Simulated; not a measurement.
# BiTe3O: a trial structure relaxed

Aim: relax a trial structure of BiTe3O and see where it ends.

Computed with an electronic-structure code (DFT PBE, scalar-relativistic, plane waves, PAW, unless a step's input says otherwise).

## Step 1: Starting point

Symmetry: P4mm, No. 99, tetragonal system. Conventional cell: a = 4.765 Å, b = 4.765 Å, c = 6.274 Å, α = 90.00°, β = 90.00°, γ = 90.00°. Around Bi (site symmetry 4mm) lie 6 Te at 2.66 to 3.61 Å and 4 O at 3.79 Å. Te (site symmetry 2mm) has 2 Bi at 2.76 Å as nearest neighbours. Around Te (site symmetry 4mm) lie 1 Bi at 2.66 Å. O (site symmetry 4mm) has 12 Te at 3.49 to 3.94 Å and 4 Bi at 3.79 Å as nearest neighbours.

Structure file:

```xyz
5
Lattice="4.7655 0.0000 0.0000 0.0000 4.7655 0.0000 0.0000 0.0000 6.2741" Properties=species:S:1:pos:R:3 pbc="T T T"
Bi    0.0000    0.0000    6.1067
Te    2.3827    0.0000    1.2252
Te    0.0000    2.3827    1.2252
Te    0.0000    0.0000    3.4451
O     2.3827    2.3827    4.3618
```

Recipe of the guess: species swapped into a database cell of LaSiPt3 (P4mm, No. 99), with O on the La sites, Bi on the Si sites and Te on the Pt sites. Lengths come from tabulated atomic sizes and are only a guess.

## Step 2: Probe: one point on a coarse mesh

The input, input.yaml:

```yaml
crystal:
  lattice:
    - [4.76545066, 0.0, 0.0]
    - [0.0, 4.76545066, 0.0]
    - [0.0, 0.0, 6.27406231]
  atoms:
    - { symbol: Bi, position: [0.0, 0.0, 0.9733234] }
    - { symbol: Te, position: [0.5, 0.0, 0.19527771] }
    - { symbol: Te, position: [0.0, 0.5, 0.19527771] }
    - { symbol: Te, position: [0.0, 0.0, 0.54910809] }
    - { symbol: O, position: [0.5, 0.5, 0.69521511] }
basis:
  ecutwfc: 420
kpoints:
  mp_grid: { grid: [4, 4, 4] }
hamiltonian:
  xc: pbe
scf:
  occupations: { method: gaussian, width: 0.1 }
  lower_state_search: "off"
output:
  forces: true
  stress: true
  eigenvalues: true
```

The run is started by

```sh
> dft run input.yaml --threads 1 --pin off --max-ram 2560MiB --backend cpu --events-out ev --progress --plain --runs-dir out
```

The program printed, cut to the lines that bear on the results:

```text
[...]
SCF converged after 7 iterations
Free energy (F): -33896.228274 eV
[...]
E sigma→0 (E₀):  -33896.215542 eV
Entropy (-TS):   -0.025464 eV (-5.093 meV/atom)
Fermi energy:    8.511475 eV
[...]
--- Forces (eV/Å), atoms counted from 1 ---
  atom   1  Bi     0.00000000     0.00000000    -2.31870975
  atom   2  Te     0.00000000     0.00000000     2.01852238
  atom   3  Te    -0.00000000     0.00000000     2.01852238
  atom   4  Te    -0.00000000     0.00000000    -1.85268704
  atom   5  O      0.00000000     0.00000000     0.13437464
[...]
--- Stress (GPa, compression-positive) ---
        7.970842       0.000000      -0.000000
        0.000000       7.970842       0.000000
       -0.000000       0.000000      14.841177
  P = ⅓ Tr σ = 10.2610 GPa (102.610 kbar)
--- Band table (eV; the first three rows and the last of 18) ---
[...]
```

Run time: 8.2 s. Hardware: 1 thread of Arm Neoverse V2, shared host; peak memory 0.38 GiB.

The probe gives pressure 10.3 GPa, largest force 2.32 eV/Å, gap on this mesh none (metal). A cheap, loose relaxation comes first.

## Step 3: Coarse relaxation

Edit input.yaml of step 2 so:

```diff
@@ -24 +24,6 @@
   eigenvalues: true
+relax:
+  adjacent_minimum: "off"
+  f_tol: 0.04
+  max_steps: 70
+  cell: { stress_tol: 0.4 }
```

The run is started by

```sh
> dft run input.yaml --threads 1 --pin off --max-ram 2560MiB --backend cpu --events-out ev --progress --plain --runs-dir out
```

The program printed:

```text
Warning: RAYON_NUM_THREADS=1 ignored (pool sized by the plan → 1); use --threads N
Engine: dft, aarch64-unknown-linux-gnu
Pseudopotentials: kind: paw
Pseudopotential: Bi, paw, valence charge 15, recommended cutoff 420 eV (normal), Bi.paw
Pseudopotential: Te, paw, valence charge 16, recommended cutoff 420 eV (normal), Te.paw
Pseudopotential: O, paw, valence charge 6, recommended cutoff 420 eV (normal), O.paw
Functional definition: PBE
  parameter kappa = 0.804
  parameter beta = 0.06672455060314922
  exchange = pbe_x(kappa = kappa, mu = beta*pi^2/3)
  correlation = pbe_c(beta = beta)
Crystal: 5 atoms, lattice volume = 142.481 Å³
Basis set: ecut = 420 eV, 2789 PW (Γ), exchange–correlation on 64×64×90 points (8 copies of the dense FFT grid, shifted against one another)
Bands: 42, of which v1, the nominal top of the filled ones, is band 35 counted from 1 (34 counted from 0)
Symmetry: 8 space group operations
Space group: P4mm (ITA 99), of the structure as read, at distance tolerance 5.2e-5 Å
k-points: 18 of 64 (time reversal used)
Non-local potential: Bi, projectors of the file, l = 0: 2, l = 1: 2, l = 2: 2, l = 3: 2
Non-local potential: Te, projectors of the file, l = 0: 2, l = 1: 2, l = 2: 2, l = 3: 2
Non-local potential: O, projectors of the file, l = 0: 2, l = 1: 2, l = 2: 1
PAW form: soft (Blöchl's): semilocal exchange-correlation on the pseudo side does not see the compensation charge
PAW one-centre angular grid: Bi, 590 points (default); XC on 64 Gauss nodes
PAW one-centre angular grid: Te, 590 points (default); XC on 64 Gauss nodes
PAW one-centre angular grid: O, 110 points (default); XC on 64 Gauss nodes
Initial density: superposition of atomic densities (neutral atoms: chi_scale 0, normalization atom), corrected by the library's trained network
Initial wavefunctions: pseudopotential atomic-orbital guess
Functional: x = pbe(κ = 0.804, μ = 0.2195149727645171), c = pbe(β = 0.06672455060314922)
SCF iter   1: F=—  HF=-33896.250022 eV  |F-HF|=—  |Δ(HF+E_count)|=         —  Δρ=6.59e-3  dr2=1.71e-1  ethr=1.77e-3  ⟨swp⟩=9.9  Hψ=3601  notcnv=0  defer=2
preconditioner: auto → LDOS  [metal: Δε(μ)=0.027 eV  Ē_g=8.965 eV  σ=0.100 eV  W_gap=0.15  n_scr=36 (ndim 8)  ℏωp=16.8 eV  f_vac=0.035  D(μ)=3.95/eV (n_scr^D=28)  β→1.0]
SCF iter   2: F=—  HF=-33896.232736 eV  |F-HF|=—  |Δ(HF+E_count)|=   1.73e-2  Δρ=4.11e-3  dr2=1.65e-2  ethr=2.48e-4  ⟨swp⟩=2.5  Hψ=1303  notcnv=0  defer=30
SCF iter   3: F=—  HF=-33896.229862 eV  |F-HF|=—  |Δ(HF+E_count)|=   2.87e-3  Δρ=2.56e-3  dr2=6.74e-3  ethr=2.40e-5  ⟨swp⟩=2.0  Hψ=1399  notcnv=0  defer=30
SCF iter   4: F=—  HF=-33896.228502 eV  |F-HF|=—  |Δ(HF+E_count)|=   1.36e-3  Δρ=6.90e-4  dr2=7.43e-4  ethr=9.76e-6  ⟨swp⟩=2.0  Hψ=1320  notcnv=0  defer=30
SCF iter   5: F=—  HF=-33896.228351 eV  |F-HF|=—  |Δ(HF+E_count)|=   1.51e-4  Δρ=1.83e-4  dr2=3.41e-5  ethr=1.08e-6  ⟨swp⟩=2.8  Hψ=1384  notcnv=0  defer=30
SCF iter   6: F=—  HF=-33896.228274 eV  |F-HF|=—  |Δ(HF+E_count)|=   7.67e-5  Δρ=2.22e-5  dr2=9.17e-7  ethr=4.94e-8  ⟨swp⟩=2.2  Hψ=1057  notcnv=0  defer=30
SCF iter   7: F=-33896.228274 eV  HF=-33896.228274 eV  |F-HF|=3.95e-8  |Δ(HF+E_count)|=   1.08e-7  Δρ=7.07e-6  dr2=6.08e-8  ethr=1.45e-10  ⟨swp⟩=12.6  Hψ=3976  notcnv=0
SCF 1 converged in 7 iterations: F = -33896.228274 eV  dr2 = 6.08e-8
relax step   1: F+E_penalty+E_count = -33896.22827426 eV  Δ(F+E_penalty+E_count) = +0.000e0 eV  max|allowed force component| = 2.319e0 eV/Å  Δτ_max = 0.0000 Å  P = +10.261 GPa  Ω = 142.481 Å³  (7 SCF iters, dr2 threshold 1.00e-7 eV, accepted)
[... from here on, the SCF cycles and remarks between the steps are left out ...]
relax step   2: F+E_penalty+E_count = -33897.60875839 eV  Δ(F+E_penalty+E_count) = -1.380e0 eV  max|allowed force component| = 8.093e-1 eV/Å  Δτ_max = 0.1895 Å  P = +1.468 GPa  Ω = 156.191 Å³  energy of the carried Pulay correction = -9.020e-3 eV  (8 SCF iters, dr2 threshold 5.00e-7 eV, accepted)
relax step   3: F+E_penalty+E_count = -33897.84060879 eV  Δ(F+E_penalty+E_count) = -2.319e-1 eV  max|allowed force component| = 4.626e-1 eV/Å  Δτ_max = 0.0698 Å  P = -0.914 GPa  Ω = 161.818 Å³  energy of the carried Pulay correction = -1.249e-2 eV  (7 SCF iters, dr2 threshold 5.00e-7 eV, accepted)
relax step   4: F+E_penalty+E_count = -33898.14062658 eV  Δ(F+E_penalty+E_count) = -3.000e-1 eV  max|allowed force component| = 3.057e-1 eV/Å  Δτ_max = 0.1227 Å  P = -1.348 GPa  Ω = 156.847 Å³  energy of the carried Pulay correction = -9.431e-3 eV  (7 SCF iters, dr2 threshold 5.00e-7 eV, accepted)
relax step   5: F+E_penalty+E_count = -33898.33569299 eV  Δ(F+E_penalty+E_count) = -1.951e-1 eV  max|allowed force component| = 4.466e-1 eV/Å  Δτ_max = 0.1953 Å  P = -0.745 GPa  Ω = 152.127 Å³  energy of the carried Pulay correction = -6.434e-3 eV  (8 SCF iters, dr2 threshold 5.00e-7 eV, accepted)
relax step   6: F+E_penalty+E_count = -33898.53696415 eV  Δ(F+E_penalty+E_count) = -2.013e-1 eV  max|allowed force component| = 4.719e-1 eV/Å  Δτ_max = 0.1924 Å  P = -0.385 GPa  Ω = 149.051 Å³  energy of the carried Pulay correction = -4.428e-3 eV  (9 SCF iters, dr2 threshold 5.00e-7 eV, accepted)
relax step   7: F+E_penalty+E_count = -33898.79250850 eV  Δ(F+E_penalty+E_count) = -2.555e-1 eV  max|allowed force component| = 4.057e-1 eV/Å  Δτ_max = 0.1960 Å  P = -0.048 GPa  Ω = 145.919 Å³  energy of the carried Pulay correction = -2.342e-3 eV  (8 SCF iters, dr2 threshold 5.00e-7 eV, accepted)
relax step   8: F+E_penalty+E_count = -33899.03833745 eV  Δ(F+E_penalty+E_count) = -2.458e-1 eV  max|allowed force component| = 2.411e-1 eV/Å  Δτ_max = 0.1975 Å  P = -0.128 GPa  Ω = 143.315 Å³  energy of the carried Pulay correction = -5.736e-4 eV  (8 SCF iters, dr2 threshold 5.00e-7 eV, accepted)
relax step   9: F+E_penalty+E_count = -33899.10123638 eV  Δ(F+E_penalty+E_count) = -6.290e-2 eV  max|allowed force component| = 2.048e-1 eV/Å  Δτ_max = 0.1950 Å  P = +0.278 GPa  Ω = 140.215 Å³  energy of the carried Pulay correction = +1.575e-3 eV  (8 SCF iters, dr2 threshold 5.00e-7 eV, accepted)
relax step  10: F+E_penalty+E_count = -33899.11148427 eV  Δ(F+E_penalty+E_count) = -1.025e-2 eV  max|allowed force component| = 1.077e-1 eV/Å  Δτ_max = 0.0501 Å  P = -0.401 GPa  Ω = 142.311 Å³  energy of the carried Pulay correction = +1.175e-4 eV  (6 SCF iters, dr2 threshold 5.00e-7 eV, accepted)
relax step  11: F+E_penalty+E_count = -33899.11208284 eV  Δ(F+E_penalty+E_count) = -5.986e-4 eV  max|allowed force component| = 6.279e-2 eV/Å  Δτ_max = 0.0231 Å  P = +0.596 GPa  Ω = 140.666 Å³  energy of the carried Pulay correction = +1.260e-3 eV  (5 SCF iters, dr2 threshold 5.00e-7 eV, rejected (line search))
relax step  12: F+E_penalty+E_count = -33899.11477909 eV  Δ(F+E_penalty+E_count) = -3.295e-3 eV  max|allowed force component| = 3.483e-2 eV/Å  Δτ_max = 0.0187 Å  P = -0.089 GPa  Ω = 141.691 Å³  energy of the carried Pulay correction = +5.461e-4 eV  (7 SCF iters, accepted)
relax step  13: F+E_penalty+E_count = -33899.34594124 eV  Δ(F+E_penalty+E_count) = -2.312e-1 eV  max|allowed force component| = 1.482e-2 eV/Å  Δτ_max = 0.0000 Å  P = +1.798 GPa  Ω = 141.691 Å³  stress off target by 5.17e0 GPa  SCF on the basis re-selected at this cell (its energy is not comparable with the rows above)  (7 SCF iters)
relax step  14: F+E_penalty+E_count = -33899.41763590 eV  Δ(F+E_penalty+E_count) = -7.169e-2 eV  max|allowed force component| = 2.287e-2 eV/Å  Δτ_max = 0.0175 Å  P = +1.048 GPa  Ω = 143.386 Å³  energy of the carried Pulay correction = -1.380e-3 eV  (6 SCF iters, dr2 threshold 5.00e-7 eV, accepted)
relax step  15: F+E_penalty+E_count = -33899.48557945 eV  Δ(F+E_penalty+E_count) = -6.794e-2 eV  max|allowed force component| = 8.540e-2 eV/Å  Δτ_max = 0.0408 Å  P = +0.441 GPa  Ω = 144.975 Å³  energy of the carried Pulay correction = -2.778e-3 eV  (7 SCF iters, dr2 threshold 5.00e-7 eV, accepted)
relax step  16: F+E_penalty+E_count = -33899.59292560 eV  Δ(F+E_penalty+E_count) = -1.073e-1 eV  max|allowed force component| = 3.602e-1 eV/Å  Δτ_max = 0.0926 Å  P = +0.522 GPa  Ω = 145.633 Å³  energy of the carried Pulay correction = -3.638e-3 eV  (9 SCF iters, dr2 threshold 5.00e-7 eV, accepted)
relax step  17: F+E_penalty+E_count = -33899.82997467 eV  Δ(F+E_penalty+E_count) = -2.370e-1 eV  max|allowed force component| = 7.473e-1 eV/Å  Δτ_max = 0.0749 Å  P = +0.451 GPa  Ω = 145.219 Å³  energy of the carried Pulay correction = -3.769e-3 eV  (8 SCF iters, dr2 threshold 5.00e-7 eV, accepted)
relax step  18: F+E_penalty+E_count = -33900.14255674 eV  Δ(F+E_penalty+E_count) = -3.126e-1 eV  max|allowed force component| = 2.169e-1 eV/Å  Δτ_max = 0.0874 Å  P = +1.294 GPa  Ω = 143.381 Å³  energy of the carried Pulay correction = -2.921e-3 eV  (7 SCF iters, dr2 threshold 5.00e-7 eV, accepted)
relax step  19: F+E_penalty+E_count = -33900.18098599 eV  Δ(F+E_penalty+E_count) = -3.843e-2 eV  max|allowed force component| = 1.926e-1 eV/Å  Δτ_max = 0.0654 Å  P = +2.263 GPa  Ω = 143.522 Å³  energy of the carried Pulay correction = -3.436e-3 eV  (7 SCF iters, dr2 threshold 5.00e-7 eV, accepted)
relax step  20: F+E_penalty+E_count = -33900.21292464 eV  Δ(F+E_penalty+E_count) = -3.194e-2 eV  max|allowed force component| = 1.294e-1 eV/Å  Δτ_max = 0.0560 Å  P = +0.445 GPa  Ω = 147.663 Å³  energy of the carried Pulay correction = -6.468e-3 eV  (7 SCF iters, dr2 threshold 5.00e-7 eV, accepted)
relax step  21: F+E_penalty+E_count = -33900.02289079 eV  Δ(F+E_penalty+E_count) = +1.900e-1 eV  max|allowed force component| = 8.321e-1 eV/Å  Δτ_max = 0.1950 Å  P = +0.172 GPa  Ω = 150.390 Å³  energy of the carried Pulay correction = -8.143e-3 eV  (8 SCF iters, dr2 threshold 5.00e-7 eV, rejected (line search))
relax step  22: F+E_penalty+E_count = -33900.22563454 eV  Δ(F+E_penalty+E_count) = -1.271e-2 eV  max|allowed force component| = 8.521e-2 eV/Å  Δτ_max = 0.0517 Å  P = +0.118 GPa  Ω = 148.031 Å³  energy of the carried Pulay correction = -6.560e-3 eV  (10 SCF iters, accepted)
relax step  23: F+E_penalty+E_count = -33900.22809486 eV  Δ(F+E_penalty+E_count) = -2.460e-3 eV  max|allowed force component| = 7.654e-3 eV/Å  Δτ_max = 0.0200 Å  P = +0.064 GPa  Ω = 148.294 Å³  energy of the carried Pulay correction = -6.795e-3 eV  (7 SCF iters, dr2 threshold 5.00e-7 eV, accepted)
relax step  24: F+E_penalty+E_count = -33900.35424336 eV  Δ(F+E_penalty+E_count) = -1.261e-1 eV  max|allowed force component| = 1.989e-2 eV/Å  Δτ_max = 0.0000 Å  P = +1.095 GPa  Ω = 148.294 Å³  stress off target by 2.75e0 GPa  SCF on the basis re-selected at this cell (its energy is not comparable with the rows above)  (8 SCF iters)
relax step  25: F+E_penalty+E_count = -33900.40026780 eV  Δ(F+E_penalty+E_count) = -4.602e-2 eV  max|allowed force component| = 1.178e-1 eV/Å  Δτ_max = 0.0160 Å  P = +0.565 GPa  Ω = 151.855 Å³  energy of the carried Pulay correction = -2.867e-3 eV  (6 SCF iters, dr2 threshold 5.00e-7 eV, accepted)
relax step  26: F+E_penalty+E_count = -33900.42936447 eV  Δ(F+E_penalty+E_count) = -2.910e-2 eV  max|allowed force component| = 6.174e-2 eV/Å  Δτ_max = 0.0297 Å  P = +0.204 GPa  Ω = 156.666 Å³  energy of the carried Pulay correction = -7.479e-3 eV  (6 SCF iters, dr2 threshold 5.00e-7 eV, accepted)
relax step  27: F+E_penalty+E_count = -33900.43251591 eV  Δ(F+E_penalty+E_count) = -3.151e-3 eV  max|allowed force component| = 1.122e-2 eV/Å  Δτ_max = 0.0242 Å  P = +0.031 GPa  Ω = 160.267 Å³  energy of the carried Pulay correction = -1.156e-2 eV  (6 SCF iters, dr2 threshold 5.00e-7 eV, accepted)
relax step  28: F+E_penalty+E_count = -33900.45001601 eV  Δ(F+E_penalty+E_count) = -1.750e-2 eV  max|allowed force component| = 1.008e-2 eV/Å  Δτ_max = 0.0000 Å  P = +0.088 GPa  Ω = 160.267 Å³  stress off target by 2.88e-1 GPa  SCF on the basis re-selected at this cell (its energy is not comparable with the rows above)  (6 SCF iters)
basis re-selected at this cell: Δ(F+E_penalty+E_count) = -1.750e-2 eV, ΔP = +0.057 GPa vs the last step (what re-selecting the basis moved, of the pressure what is left beyond the Pulay correction that the steps carried, after the strain that the cell walked since its last selection, with what the two solves' SCF thresholds leave and, on support functions, any second-order correction that the steps lacked; it is no measure of the basis error at this ecutwfc). This SCF's stress stands 2.88e-1 GPa from its target on what of the cell is left free (relax.cell.stress_tol is 4.00e-1 GPa) and its largest allowed force component is 1.01e-2 eV/Å (relax.f_tol is 4.00e-2 eV/Å): within both
SCF converged after 6 iterations
Free energy (F): -33900.450016 eV
Harris-Foulkes:  -33900.450016 eV  (|F-HF|=8.59e-10)
Internal energy: -33900.441339 eV  (E = F + TS)
E sigma→0 (E₀):  -33900.445678 eV
Entropy (-TS):   -0.008677 eV (-1.735 meV/atom)
Fermi energy:    7.046950 eV
--- Per-component energies (eV) ---
  E_band       = -1020.116023
  E_kinetic    = 1009.985391
  E_local      = -6804.719950  (includes V_loc(G=0)·N_el)
  E_nonlocal   = -320.915921
  E_hartree    = 3550.927705
  E_xc         = -595.593955
  E_vxc        = -547.150838  (∫ρ·V_xc dr)
  E_paw        = -24806.100458  (= ΣΔE_a)
  E_vpaw       = -1459.172118  (= ΣTr[D̂ρ^β])
  E_aug_tail   = 0.001276  (compensation charges beyond the density's cutoff)
  E_ewald      = -5934.025427
  E_smearing   = -0.008677  (= −TS)
  E_closure    = -0.000000  (closes the sum)
  Σ components = -33900.450016   (vs F -33900.450016, Δ=0.00e0)
--- Forces (eV/Å), atoms counted from 1 ---
  atom   1  Bi     0.00000000     0.00000000     0.00403656
  atom   2  Te     0.00000000    -0.00000000    -0.00250568
  atom   3  Te    -0.00000000    -0.00000000    -0.00250568
  atom   4  Te     0.00000000    -0.00000000    -0.00909690
  atom   5  O     -0.00000000    -0.00000000     0.01008548
  max |Σ_I F_I| component: 1.38e-5 eV/Å
--- Stress (GPa, compression-positive) ---
       -0.012037       0.000000      -0.000000
        0.000000      -0.012037      -0.000000
        0.000000      -0.000000       0.287617
  P = ⅓ Tr σ = 0.0878 GPa (0.878 kbar)
--- Band table (eV; the first three rows and the last of 18) ---
  k-point 0: bands = ["-30.6898", "-30.5576", "-30.3967", "-30.3130", "-30.3130", "-30.3052", "-30.2917", "-30.2415", "-30.2415", "-30.1549", "-29.3469", "-29.3341", "-29.3341", "-29.3178", "-29.3173", "-16.1255", "-16.0695", "-16.0449", "-16.0442", "-16.0442", "-8.9367", "-7.7842", "-4.0773", "-2.3840", "-0.1886", "2.2689", "2.2689", "2.4637", "4.0480", "4.8800", "4.8800", "6.5637", "7.6049", "7.6049", "8.4307", "9.3484", "9.9366", "10.9867", "10.9867", "11.3041", "11.3041", "11.9491"]
[... 3 lines left out ...]
--- Relaxed structure (25 steps of the walk, 23 accepted, 3 SCFs on fresh bases) ---
  F+E_penalty+E_count = -33900.45001601 eV   max|allowed force component| = 1.008e-2 eV/Å   (the final SCF, on the basis selected at the relaxed cell)
  cell:  # Å, volume = 160.2672 Å³
    - [3.9333689647518026, 1.405774051329836e-33, -6.607138041250229e-32]
    - [-7.02887025664918e-34, 3.9333689647518026, 0.0]
    - [-8.698777664309147e-32, 0.0, 10.358935803088222]
  atoms:
    - { symbol: Bi, position: [5.991439941913233e-34, 1.0542197943230523e-81, 0.8335010028728282] }
    - { symbol: Te, position: [0.5, -2.1382117680737565e-50, 0.18792599397793697] }
    - { symbol: Te, position: [-1.128573088552626e-33, 0.5, 0.18792599397793697] }
    - { symbol: Te, position: [4.1657178550604154e-33, -5.271098971615262e-82, 0.5559006988319978] }
    - { symbol: O, position: [0.5, 0.5, 0.8429483303393003] }
```

Run time: 4.6 min. Hardware: 1 thread of Arm Neoverse V2, shared host; peak memory 0.41 GiB.

The steps of the relaxation:

| step | energy from step 1 (eV/cell) | largest force component (eV/Å) | pressure (GPa) | volume (Å³) |
| --- | --- | --- | --- | --- |
| 1 | 0.0000 | 2.3187 | 10.26 | 142.48 |
| 2 | -1.3805 | 0.8093 | 1.47 | 156.19 |
| 3 | -1.6123 | 0.4626 | -0.91 | 161.82 |
| 4 | -1.9124 | 0.3057 | -1.35 | 156.85 |
| 5 | -2.1074 | 0.4466 | -0.74 | 152.13 |
| 6 | -2.3087 | 0.4719 | -0.38 | 149.05 |
| 7 | -2.5642 | 0.4057 | -0.05 | 145.92 |
| 8 | -2.8101 | 0.2411 | -0.13 | 143.32 |
| 9 | -2.8730 | 0.2048 | 0.28 | 140.21 |
| 10 | -2.8832 | 0.1077 | -0.40 | 142.31 |
| 11 | -2.8838 | 0.0628 | 0.60 | 140.67 |
| 12 | -2.8865 | 0.0348 | -0.09 | 141.69 |
| 13 | -3.1177 | 0.0148 | 1.80 | 141.69 |
| 14 | -3.1894 | 0.0229 | 1.05 | 143.39 |
| 15 | -3.2573 | 0.0854 | 0.44 | 144.97 |
| 16 | -3.3647 | 0.3602 | 0.52 | 145.63 |
| 17 | -3.6017 | 0.7473 | 0.45 | 145.22 |
| 18 | -3.9143 | 0.2169 | 1.29 | 143.38 |
| 19 | -3.9527 | 0.1926 | 2.26 | 143.52 |
| 20 | -3.9847 | 0.1294 | 0.45 | 147.66 |
| 21 | -3.7946 | 0.8320 | 0.17 | 150.39 |
| 22 | -3.9974 | 0.0852 | 0.12 | 148.03 |
| 23 | -3.9998 | 0.0077 | 0.06 | 148.29 |
| 24 | -4.1260 | 0.0199 | 1.10 | 148.29 |
| 25 | -4.1720 | 0.1178 | 0.56 | 151.86 |
| 26 | -4.2011 | 0.0617 | 0.20 | 156.67 |
| 27 | -4.2042 | 0.0112 | 0.03 | 160.27 |
| 28 | -4.2217 | 0.0101 | 0.09 | 160.27 |

Step 1 is the start. Steps 13, 24, 28 each repeat the geometry before them on a plane-wave basis chosen anew, so the energy can jump there without any move. Steps 11, 21 were tried and not accepted.

|  | before | after | change |
| --- | --- | --- | --- |
| a (Å) | 4.765 | 3.933 | -17.5 % |
| b (Å) | 4.765 | 3.933 | -17.5 % |
| c (Å) | 6.274 | 10.359 | +65.1 % |
| volume (Å³/atom) | 28.50 | 32.05 | +12.5 % |
| shortest distance (Å) | 2.662 | 2.781 | +4.5 % |
| space group (0.01 Å) | P4mm | P4mm | same |

The end holds layers, chains or molecules that no bond joins, and this functional has no dispersion term, so the space between them comes out too large.

The run keeps the 8 symmetry operations of the start, so it could not have lowered the symmetry.

(Part 1 of 3 ends here.)
